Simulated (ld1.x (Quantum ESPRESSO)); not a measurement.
**How the rcutus of the s waves shapes a PAW potential for Bk**

Aim: generate and test one potential in full, then change the rcutus of the s waves and see what happens to hardness, ghosts and transferability.

The numbers are computed with ld1.x (Quantum ESPRESSO) 7.5 (BLYP, scalar-relativistic, spin-unpolarised reference atom).

### Step 1. Settings

Typed settings, in words:

- element: berkelium (Bk, Z = 97)
- type: PAW
- frozen core: [Xe] 4f14 5d10 5f8
- valence charge: 11
- reference configuration: 6s2 6p6 6d1 7s2 7p0
- partial waves: 6s (bound): rcut 1.60, rcutus 1.70 bohr; 7s (bound): rcut 1.60, rcutus 1.70 bohr; 6p (bound): rcut 2.15, rcutus 2.30 bohr; 7p (bound, empty): rcut 2.15, rcutus 2.30 bohr; 6d (bound): rcut 3.30, rcutus 4.20 bohr; 6d channel at 0.65 Ry: rcut 3.30, rcutus 4.20 bohr
- local potential: all-electron potential smoothed inside 2.25 bohr (lloc = -1)
- core correction: Bessel-smoothed model core, default radius (core density twice the valence density)
- augmentation charge: BESSEL, radius 2.00 bohr

The outer shells as boxes (Hund's rule for the drawing; the calculation is spin-unpolarised):

```
[Xe] core
4f [↑↓][↑↓][↑↓][↑↓][↑↓][↑↓][↑↓]
5d [↑↓][↑↓][↑↓][↑↓][↑↓]
5f [↑↓][↑ ][↑ ][↑ ][↑ ][↑ ][↑ ]
6s [↑↓]
6p [↑↓][↑↓][↑↓]
6d [↑ ][  ][  ][  ][  ]
7s [↑↓]
7p [  ][  ][  ]
```

The nodes and maxima of the atom's own shells, from an earlier all-electron run, set the scale for the radii.

All-electron outer shells of the reference configuration (BLYP, scalar-relativistic, ld1.x):

| shell | level (eV) | outermost node (bohr) | outermost maximum (bohr) |
| --- | --- | --- | --- |
| 5d | -126.08 | 0.39 | 0.71 |
| 6s | -57.87 | 0.70 | 1.21 |
| 6p | -26.32 | 0.80 | 1.46 |
| 5f | -7.31 | 0.39 | 0.89 |
| 7s | -4.50 | 1.57 | 3.16 |
| 6d | -1.78 | 0.96 | 2.23 |
| 7p | -1.01 | 2.03 | 4.83 |

### Step 2. The first potential

File Bk.in:

```
 &input
   title='Bk', zed=97., rel=1, dft='BLYP', iswitch=3,
   config='[Rn] 5f8 6d1 7s2 7p0',
   nld=3, rlderiv=4.55, eminld=-6.0, emaxld=5.0, deld=0.02
 /
 &inputp
   pseudotype=3, lpaw=.true., tm=.true., lloc=-1, rcloc=2.25,
   nlcc=.true., new_core_ps=.true.,
   which_augfun='BESSEL', rmatch_augfun=2.00,
   file_pseudopw='Bk.UPF', file_wfcaegen='ae.wfc', file_wfcncgen='nc.wfc', file_beta='beta', file_chi='chi', file_wfcusgen='us.wfc'
 /
6
6S  1  0   2.00   0.00  1.60  1.70  0.0
7S  2  0   2.00   0.00  1.60  1.70  0.0
6P  2  1   6.00   0.00  2.15  2.30  0.0
7P  3  1   0.00   0.00  2.15  2.30  0.0
6D  3  2   1.00   0.00  3.30  4.20  0.0
6D  3  2   0.00   0.65  3.30  4.20  0.0
 &test
   configts(1)='6s2 6p6 6d1 7s2 7p0'
 /
```

Started as:

```bash
ld1.x < Bk.in > Bk.out
```

The output, Bk.out (without the banner and most projector matrices):

```text
     Program LD1 v.7.5
     --------------------------- All-electron run ----------------------------

     Bk
     scalar relativistic calculation

     atomic number is 97.00
     dft =BLYP   lsd =0 sic =0 latt =0  beta=0.20 tr2=1.0E-14
     Exchange-correlation= BLYP
                           (   1   3   1   3   0   0   0)
     mesh =1295 r(mesh) =  99.51307 a.u. xmin = -7.00 dx = 0.01250
     1 Ry =  13.60569312 eV, c = 137.03599908

     n l     nl                  e(Ry)          e(Ha)          e(eV)
     1 0     1S 1( 2.00)     -9730.2937     -4865.1469   -132387.3902
     2 0     2S 1( 2.00)     -1857.3505      -928.6753    -25270.5413
     2 1     2P 1( 6.00)     -1510.1248      -755.0624    -20546.2940
     3 0     3S 1( 2.00)      -477.0387      -238.5193     -6490.4420
     3 1     3P 1( 6.00)      -381.9603      -190.9801     -5196.8342
     4 0     4S 1( 2.00)      -125.4660       -62.7330     -1707.0521
     4 1     4P 1( 6.00)       -94.5146       -47.2573     -1285.9367
     3 2     3D 1(10.00)      -306.7225      -153.3613     -4173.1724
     5 0     5S 1( 2.00)       -28.7270       -14.3635      -390.8504
     5 1     5P 1( 6.00)       -18.9095        -9.4548      -257.2770
     4 2     4D 1(10.00)       -65.8890       -32.9445      -896.4656
     6 0     6S 1( 2.00)        -4.2537        -2.1269       -57.8746
     5 2     5D 1(10.00)        -9.2670        -4.6335      -126.0844
     4 3     4F 1(14.00)       -36.3910       -18.1955      -495.1244
     6 1     6P 1( 6.00)        -1.9346        -0.9673       -26.3212
     5 3     5F 1( 8.00)        -0.5375        -0.2687        -7.3127
     6 2     6D 1( 1.00)        -0.1308        -0.0654        -1.7797
     7 0     7S 1( 2.00)        -0.3304        -0.1652        -4.4959
     7 1     7P 1( 0.00)        -0.0745        -0.0372        -1.0131

     final scf error:  9.7E-15 reached in  33 iterations

     Etot =  -64157.311424 Ry,  -32078.655712 Ha, -872904.690836 eV

     Ekin =   77501.546453 Ry,   38750.773226 Ha, 1054462.257592 eV
     Encl = -164268.980915 Ry,  -82134.490457 Ha,-2234993.343952 eV
     Eh   =   23652.578772 Ry,   11826.289386 Ha,  321809.728338 eV
     Exc  =   -1042.455734 Ry,    -521.227867 Ha,  -14183.332813 eV

     normalization and overlap integrals

     s(1S/1S) =  1.000000  <r> =   0.0126  <r2> =    0.0002  r(max) =   0.0074
     s(2S/2S) =  1.000000  <r> =   0.0527  <r2> =    0.0033  r(max) =   0.0445
     s(2P/2P) =  1.000000  <r> =   0.0500  <r2> =    0.0031  r(max) =   0.0388
     s(3S/3S) =  1.000000  <r> =   0.1363  <r2> =    0.0213  r(max) =   0.1256
     s(3P/3P) =  1.000000  <r> =   0.1419  <r2> =    0.0234  r(max) =   0.1304
     s(4S/4S) =  1.000000  <r> =   0.2935  <r2> =    0.0972  r(max) =   0.2795
     s(4P/4P) =  1.000000  <r> =   0.3188  <r2> =    0.1154  r(max) =   0.3013
     s(3D/3D) =  1.000000  <r> =   0.1295  <r2> =    0.0196  r(max) =   0.1068
     s(5S/5S) =  1.000000  <r> =   0.6003  <r2> =    0.4027  r(max) =   0.5699
     s(5P/5P) =  1.000000  <r> =   0.6791  <r2> =    0.5174  r(max) =   0.6378
     s(4D/4D) =  1.000000  <r> =   0.3298  <r2> =    0.1250  r(max) =   0.3051
     s(6S/6S) =  1.000000  <r> =   1.3154  <r2> =    1.9337  r(max) =   1.2066
     s(5D/5D) =  1.000000  <r> =   0.7874  <r2> =    0.7038  r(max) =   0.7138
     s(4F/4F) =  1.000000  <r> =   0.3214  <r2> =    0.1203  r(max) =   0.2626
     s(6P/6P) =  1.000000  <r> =   1.6553  <r2> =    3.0919  r(max) =   1.4554
     s(5F/5F) =  1.000000  <r> =   1.1878  <r2> =    1.7439  r(max) =   0.8939
     s(6D/6D) =  1.000000  <r> =   3.2251  <r2> =   12.8801  r(max) =   2.2262
     s(7S/7S) =  1.000000  <r> =   3.7711  <r2> =   16.1727  r(max) =   3.1591
     s(7P/7P) =  1.000000  <r> =   6.1311  <r2> =   43.9126  r(max) =   4.8321

     ------------------------ End of All-electron run ------------------------

     --------------------- Generating PAW atomic setup --------------------

      Generating local potential from pseudized AE potential:
      Matching radius rcloc =   2.2500

      Local pseudo, rcloc= 2.226 Estimated cut-off energy=     5.09 Ry

      Computing core charge for nlcc:

       r > 1.18 : true rho core
      Core charge pseudized with two Bessel functions
      Integrated core pseudo-charge :  29.41
      Wfc-us  6S rcutus= 1.691  Estimated cut-off energy=    18.26 Ry
      Wfc-us  7S rcutus= 1.691  Estimated cut-off energy=    31.74 Ry
      Wfc-us  6P rcutus= 2.283  Estimated cut-off energy=    16.08 Ry
      Wfc-us  7P rcutus= 2.283  Estimated cut-off energy=    27.74 Ry
      Wfc-us  6D rcutus= 4.159  Estimated cut-off energy=     6.73 Ry
      Wfc-us  6D rcutus= 4.159  Estimated cut-off energy=    12.61 Ry

     Required augmentation: BESSEL   radius:    2.000000
     Suggested rho cutoff for augmentation:  24.47 Ry

     Estimated PAW energy =-1100.408094 Ryd

     The PAW screened D coefficients
     7.37570     2.16276     0.00000     0.00000     0.00000     0.00000
     2.16276     0.64460     0.00000     0.00000     0.00000     0.00000
     0.00000     0.00000     1.22336     0.43463     0.00000     0.00000
     0.00000     0.00000     0.43463     0.11551     0.00000     0.00000
     0.00000     0.00000     0.00000     0.00000    -0.06840     0.23220
     0.00000     0.00000     0.00000     0.00000     0.23220    -0.02120

     The PAW descreened D coefficients (US)
     0.93500     0.24009     0.00000     0.00000     0.00000     0.00000
     0.24009     0.07079     0.00000     0.00000     0.00000     0.00000
     0.00000     0.00000     0.26004    -0.11579     0.00000     0.00000
     0.00000     0.00000    -0.11579    -0.10284     0.00000     0.00000
     0.00000     0.00000     0.00000     0.00000     2.62797    -1.06779
     0.00000     0.00000     0.00000     0.00000    -1.06779    -5.51580

     ------------------- End of pseudopotential generation -------------------

     [... the all-electron block is printed once more ...]


     Computing logarithmic derivative in   4.56792
     Computing logarithmic derivative in   4.56792
     Computing the partial wave expansion
     R is outside the sphere for l=    0 j= 0.00
     R is outside the sphere for l=    0 j= 0.00
     R is outside the sphere for l=    1 j= 0.00
     R is outside the sphere for l=    1 j= 0.00
     R is outside the sphere for l=    2 j= 0.00
     R is outside the sphere for l=    2 j= 0.00

     ---------------------- Testing the pseudopotential ----------------------

     Bk
     scalar relativistic calculation

     atomic number is 97.00   valence charge is 11.00
     dft = SLA  LYP  B88  BLYP   lsd =0 sic =0 latt =0  beta=0.20 tr2=1.0E-14
     mesh =1295 r(mesh) =  99.51307 xmin = -7.00 dx = 0.01250

     n l     nl             e AE (Ry)        e PS (Ry)    De AE-PS (Ry)
     1 0     6S   1( 2.00)       -4.25371       -4.25340       -0.00030
     2 1     6P   1( 6.00)       -1.93457       -1.93434       -0.00023
     3 2     6D   1( 1.00)       -0.13081       -0.13075       -0.00006
     2 0     7S   1( 2.00)       -0.33044       -0.33039       -0.00005
     3 1     7P   1( 0.00)       -0.07446       -0.07445       -0.00001

     eps = 6.4E-15  iter = 94

     Etot =  -64157.311424 Ry,  -32078.655712 Ha, -872904.690836 eV
     Etotps = -1100.408097 Ry,    -550.204048 Ha,  -14971.814877 eV

     Ekin =     180.658977 Ry,      90.329488 Ha,    2457.990596 eV
     Encl =    -292.943121 Ry,    -146.471561 Ha,   -3985.694213 eV
     Ehrt =      54.332826 Ry,      27.166413 Ha,     739.235758 eV
     Ecxc =   -1042.456778 Ry,    -521.228389 Ha,  -14183.347019 eV
     (Ecc =     -76.147869 Ry,     -38.073934 Ha,   -1036.044532 eV)

     ---------------------- End of pseudopotential test ----------------------
```

Wall time 5.1 s (1 thread, shared host). This counts the later configuration tests of the new file too.

Partial waves on a coarse radial grid (AE all-electron, PS pseudo):

```csv
r (bohr),6s AE,6s PS
0.210,0.3869,0.5103
0.420,-0.4769,0.9345
0.630,-0.2828,1.2110
0.840,0.5293,1.3176
1.050,0.9824,1.2736
1.260,1.0527,1.1272
1.470,0.9253,0.9340
1.680,0.7356,0.7356
1.890,0.5516,0.5516
2.100,0.3987,0.3987
2.310,0.2812,0.2812
2.520,0.1950,0.1950
2.730,0.1336,0.1336
2.940,0.0907,0.0907
3.150,0.0611,0.0611
3.360,0.0410,0.0410
3.570,0.0274,0.0274
3.780,0.0182,0.0182
3.990,0.0121,0.0121
4.200,0.0080,0.0080
4.410,0.0053,0.0053
4.620,0.0035,0.0035
4.830,0.0023,0.0023
5.040,0.0015,0.0015
5.250,0.0010,0.0010
5.460,0.0006,0.0006
```

### Step 3. Transferability test

File Bk.test.in:

```
 &input
   title='Bk', zed=97., rel=1, dft='BLYP', iswitch=2,
   config='[Rn] 5f8 6d1 7s2 7p0'
 /
 &test
   file_pseudo='Bk.UPF', nconf=8,
   configts(1)='6s2 6p6 6d1 7s2 7p0',
   configts(2)='6s2 6p6 6d1 7s1 7p0',
   configts(3)='6s2 6p6 6d1 7s0 7p0',
   configts(4)='6s2 6p6 6d0 7s0 7p0',
   configts(5)='6s2 6p6 6d2 7s1 7p0',
   configts(6)='6s2 6p5 6d1 7s2 7p0',
   configts(7)='6s2 6p6 6d1 7s0 7p1',
   configts(8)='6s2 6p6 6d0 7s2 7p1'
 /
```

Started as:

```bash
ld1.x < Bk.test.in > Bk.test.out
```

Bk.test.out, the pseudopotential blocks, each with the warnings that came before it:

```text
     ---------------------- Testing the pseudopotential ----------------------

     Bk
     scalar relativistic calculation

     atomic number is 97.00   valence charge is 11.00
     dft =SLA  LYP  B88  BLYP   lsd =0 sic =0 latt =0  beta=0.20 tr2=1.0E-14
     mesh =1295 r(mesh) =  99.51307 xmin = -7.00 dx = 0.01250

     n l     nl             e AE (Ry)        e PS (Ry)    De AE-PS (Ry)
     1 0     6S   1( 2.00)       -4.25371       -4.25340       -0.00030
     2 1     6P   1( 6.00)       -1.93457       -1.93434       -0.00023
     3 2     6D   1( 1.00)       -0.13081       -0.13075       -0.00006
     2 0     7S   1( 2.00)       -0.33044       -0.33039       -0.00005
     3 1     7P   1( 0.00)       -0.07446       -0.07445       -0.00001

     eps = 7.9E-15  iter = 16

     Etot =  -64157.311421 Ry,  -32078.655710 Ha, -872904.690790 eV
     Etotps = -1100.408099 Ry,    -550.204049 Ha,  -14971.814902 eV

     Ekin =     180.658971 Ry,      90.329486 Ha,    2457.990521 eV
     Encl =    -292.943119 Ry,    -146.471559 Ha,   -3985.694174 eV
     Ehrt =      54.332827 Ry,      27.166414 Ha,     739.235771 eV
     Ecxc =   -1042.456778 Ry,    -521.228389 Ha,  -14183.347020 eV
     (Ecc =     -76.147869 Ry,     -38.073934 Ha,   -1036.044532 eV)

     ---------------------- End of pseudopotential test ----------------------

     BEWARE! Errors in PS-KS equations
     Warning: n=1, l=0 expected 0 nodes, found 1
     Warning: n=2, l=1 expected 0 nodes, found 1
     Warning: n=3, l=2 expected 0 nodes, found 1
     ---------------------- Testing the pseudopotential ----------------------

     Bk
     scalar relativistic calculation

     atomic number is 97.00   valence charge is 11.00
     dft =SLA  LYP  B88  BLYP   lsd =0 sic =0 latt =0  beta=0.20 tr2=1.0E-14
     mesh =1295 r(mesh) =  99.51307 xmin = -7.00 dx = 0.01250

     n l     nl             e AE (Ry)        e PS (Ry)    De AE-PS (Ry)
     1 0     6S   1( 2.00)       -4.73470       -5.44867        0.71398  !
     2 1     6P   1( 6.00)       -2.41424       -3.10619        0.69196  !
     3 2     6D   1( 1.00)       -0.56749       -0.56749        0.00000
     2 0     7S   1( 1.00)       -0.73876       -1.25817        0.51941  !
     3 1     7P   1( 0.00)       -0.40524       -0.37413       -0.03111  !

     eps = 5.3E-15  iter = 79

     Etot =  -64156.782234 Ry,  -32078.391117 Ha, -872897.490839 eV
     Etotps = -1099.590535 Ry,    -549.795267 Ha,  -14960.691374 eV
     dEtot_ae =       0.529187 Ry
     dEtot_ps =       0.817564 Ry,   Delta E=      -0.288378 Ry

     Ekin =     178.713408 Ry,      89.356704 Ha,    2431.519788 eV
     Encl =    -279.609624 Ry,    -139.804812 Ha,   -3804.282732 eV
     Ehrt =      42.838153 Ry,      21.419077 Ha,     582.842764 eV
     Ecxc =   -1041.532472 Ry,    -520.766236 Ha,  -14170.771194 eV
     (Ecc =     -76.147869 Ry,     -38.073934 Ha,   -1036.044532 eV)

     ---------------------- End of pseudopotential test ----------------------

     BEWARE! Errors in PS-KS equations
     ---------------------- Testing the pseudopotential ----------------------

     Bk
     scalar relativistic calculation

     atomic number is 97.00   valence charge is 11.00
     dft =SLA  LYP  B88  BLYP   lsd =0 sic =0 latt =0  beta=0.20 tr2=1.0E-14
     mesh =1295 r(mesh) =  99.51307 xmin = -7.00 dx = 0.01250

     n l     nl             e AE (Ry)        e PS (Ry)    De AE-PS (Ry)
     1 0     6S   1( 2.00)       -5.29436       -6.10222        0.80786  !
     2 1     6P   1( 6.00)       -2.96932       -3.74606        0.77674  !
     3 2     6D   1( 1.00)       -1.07073       -1.07073        0.00000
     2 0     7S   1( 0.00)       -1.19688       -1.55594        0.35906  !
     3 1     7P   1( 0.00)       -0.78912       -0.64465       -0.14446  !

     eps = 6.9E-15  iter = 56

     Etot =  -64155.818413 Ry,  -32077.909207 Ha, -872884.377385 eV
     Etotps = -1098.582187 Ry,    -549.291093 Ha,  -14946.972102 eV
     dEtot_ae =       1.493008 Ry
     dEtot_ps =       1.825912 Ry,   Delta E=      -0.332904 Ry

     Ekin =     175.673396 Ry,      87.836698 Ha,    2390.158321 eV
     Encl =    -270.566166 Ry,    -135.283083 Ha,   -3681.240229 eV
     Ehrt =      37.355988 Ry,      18.677994 Ha,     508.254113 eV
     Ecxc =   -1041.045405 Ry,    -520.522703 Ha,  -14164.144308 eV
     (Ecc =     -76.147869 Ry,     -38.073934 Ha,   -1036.044532 eV)

     ---------------------- End of pseudopotential test ----------------------

     ---------------------- Testing the pseudopotential ----------------------

     Bk
     scalar relativistic calculation

     atomic number is 97.00   valence charge is 11.00
     dft =SLA  LYP  B88  BLYP   lsd =0 sic =0 latt =0  beta=0.20 tr2=1.0E-14
     mesh =1295 r(mesh) =  99.51307 xmin = -7.00 dx = 0.01250

     n l     nl             e AE (Ry)        e PS (Ry)    De AE-PS (Ry)
     1 0     6S   1( 2.00)       -6.04687       -6.10222        0.05534  !
     2 1     6P   1( 6.00)       -3.70251       -3.74606        0.04356  !
     3 2     6D   1( 0.00)       -1.71274       -1.91274        0.20001  !
     2 0     7S   1( 0.00)       -1.75701       -1.77114        0.01413  !
     3 1     7P   1( 0.00)       -1.25734       -1.27008        0.01274  !

     eps = 5.0E-15  iter = 14

     Etot =  -64154.433431 Ry,  -32077.216715 Ha, -872865.533736 eV
     Etotps = -1097.511459 Ry,    -548.755729 Ha,  -14932.404109 eV
     dEtot_ae =       2.877990 Ry
     dEtot_ps =       2.896640 Ry,   Delta E=      -0.018649 Ry

     Ekin =     176.744126 Ry,      88.372063 Ha,    2404.726345 eV
     Encl =    -270.566169 Ry,    -135.283084 Ha,   -3681.240261 eV
     Ehrt =      37.355989 Ry,      18.677994 Ha,     508.254116 eV
     Ecxc =   -1041.045405 Ry,    -520.522703 Ha,  -14164.144309 eV
     (Ecc =     -76.147869 Ry,     -38.073934 Ha,   -1036.044532 eV)

     ---------------------- End of pseudopotential test ----------------------
```

6 tests gave no usable energy difference (6s2 6p6 6d1 7s1 7p0; 6s2 6p6 6d1 7s0 7p0; 6s2 6p6 6d2 7s1 7p0; 6s2 6p5 6d1 7s2 7p0; others); the test run stopped with "negative rho".

Excitation and ionisation energies from 6s2 6p6 6d1 7s2 7p0, with the error of the potential.

| valence configuration | charge | ΔE all-electron (eV) | error AE − PS (meV) |
| --- | --- | --- | --- |
| 6s2 6p6 6d0 7s0 7p0 | +3 | 39.157 | -254 |

### Step 4. Scattering by logarithmic derivatives

Taken from the files of the generation run. The phase is arctan(r·u′/u) with u = r·R, unwrapped, with energies in Ry. A pole is an energy at which the radial function vanishes at the test radius. The pseudo phase is shifted by a multiple of π to meet the all-electron one at the reference energy. Levels narrower than the energy grid can be missing from the poles. Left out: d, where the overlap operator is not positive , so their phases aren't trusted. The last column is the largest difference on the grid between −1 and +1 Ry.

```tsv
channel	radius (bohr)	reference (Ry)	poles AE	poles PS	window around the reference with phases within 0.05 rad (Ry)	largest difference near zero (rad)
s	4.57	-0.33	0.01, 2.71	0.01, 2.71	below 4.4	0.000
p	4.57	-0.07	0.76, 3.80	0.76, 3.84	the whole range	0.000
```

Phases (rad) along the scan:

```csv
E (Ry),p AE,p PS,s AE,s PS
-6.00,1.480,1.480,1.479,1.479
-5.48,1.475,1.475,1.474,1.474
-4.96,1.470,1.470,1.469,1.469
-4.44,1.464,1.464,1.462,1.462
-3.92,1.456,1.456,1.455,1.455
-3.40,1.447,1.447,1.445,1.445
-2.88,1.435,1.435,1.432,1.432
-2.36,1.418,1.418,1.415,1.415
-1.84,1.408,1.408,1.387,1.387
-1.32,1.361,1.361,1.337,1.337
-0.80,1.280,1.280,1.179,1.179
-0.28,0.948,0.948,-1.187,-1.187
0.24,-1.225,-1.225,-1.672,-1.672
0.76,-1.570,-1.570,-1.914,-1.914
1.28,-1.708,-1.707,-3.685,-3.686
1.80,-2.001,-1.996,-4.529,-4.529
2.32,-4.162,-4.143,-4.661,-4.661
2.84,-4.572,-4.568,-4.726,-4.727
3.36,-4.667,-4.663,-4.785,-4.785
3.88,-4.720,-4.716,-4.875,-4.878
4.40,-4.766,-4.760,-5.248,-5.290
4.92,-4.831,-4.816,-7.461,-7.495
```

### Step 5. Plane-wave convergence, by spherical Bessel functions

This step uses the generator's waves and projectors in a separate script. Basis: spherical Bessel functions vanishing at 20 bohr, q² up to the cutoff; potential fixed at the reference.

No cutoffs are read. The overlap operator is not positive in d (lowest eigenvalue -2.620), so the test is not defined there. The ghost test is not conclusive.

(Part 1 of 2 ends here.)
